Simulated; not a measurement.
# SrHfN2: the cost of one run

Computed with an electronic-structure code (DFT PBEsol, all-electron LAPW, scalar-relativistic unless said, unless a step's input says otherwise).

### 1 The system as given

The structure is trigonal, space group R-3m (No. 166). Conventional cell: a = 3.320 Å, b = 3.320 Å, c = 17.583 Å, α = 90.00°, β = 90.00°, γ = 120.00°. Sr (site symmetry -3m) is surrounded by 6 N at 2.60 Å. Around Hf (site symmetry -3m) lie 6 N at 2.24 Å. Around N (site symmetry 3m) lie 3 Hf at 2.24 Å and 3 Sr at 2.60 Å.

As a file:

```cif
data_structure
_symmetry_space_group_name_H-M 'P 1'
_symmetry_Int_Tables_number 1
_cell_length_a 6.1665
_cell_length_b 6.1665
_cell_length_c 6.1665
_cell_angle_alpha 31.232
_cell_angle_beta 31.232
_cell_angle_gamma 31.232
_cell_volume 55.94
loop_
_atom_site_label
_atom_site_type_symbol
_atom_site_fract_x
_atom_site_fract_y
_atom_site_fract_z
_atom_site_occupancy
Sr1 Sr 0.00000 0.00000 0.00000 1
Hf1 Hf 0.50000 0.50000 0.50000 1
N1 N 0.23313 0.23313 0.23313 1
N2 N 0.76687 0.76687 0.76687 1
```

Cartesian axes are those of the input's lattice vectors. The structure goes back to a database entry.

### 2 Reference run, fine mesh, LAPW

Input file input.yaml:

```yaml
crystal:
  lattice:
    - [1.65994652999, 0.95837057593, 5.86103202688]
    - [-1.65994652999, 0.95837057593, 5.86103202688]
    - [0.0, -1.91674115186, 5.86103202688]
  atoms:
    - { symbol: Sr, position: [0.0, 0.0, 0.0] }
    - { symbol: Hf, position: [0.5, 0.5, 0.5] }
    - { symbol: "N", position: [0.233131139238, 0.233131139238, 0.233131139238] }
    - { symbol: "N", position: [0.766868860762, 0.766868860762, 0.766868860762] }
kpoints:
  mp_grid: { grid: [10, 10, 10] }
scf:
  occupations: { method: fixed }
hamiltonian:
  xc: pbesol
  pseudopotentials: { kind: all_electron, lapw: { basis_error: 0.001 } }
output:
  forces: true
  stress: true
  eigenvalues: true
  eigenstates:
    nscf_kmesh: { grid: [12, 12, 12] }
    de_dk: true
    e_range: [-9, 10.16731616053]
checkpoint:
  write: ck
  write_wavefunctions: false
```

The run is started by

```sh
> dft run input.yaml --threads 1 --pin off --max-ram 3072MiB --backend cpu --events-out ev --progress --plain --runs-dir out
```

What time and memory should one allow on 1 thread of Intel Xeon Platinum 8488C (Sapphire Rapids), shared host?

About 3.1 min, with a peak of 1.1 GiB.
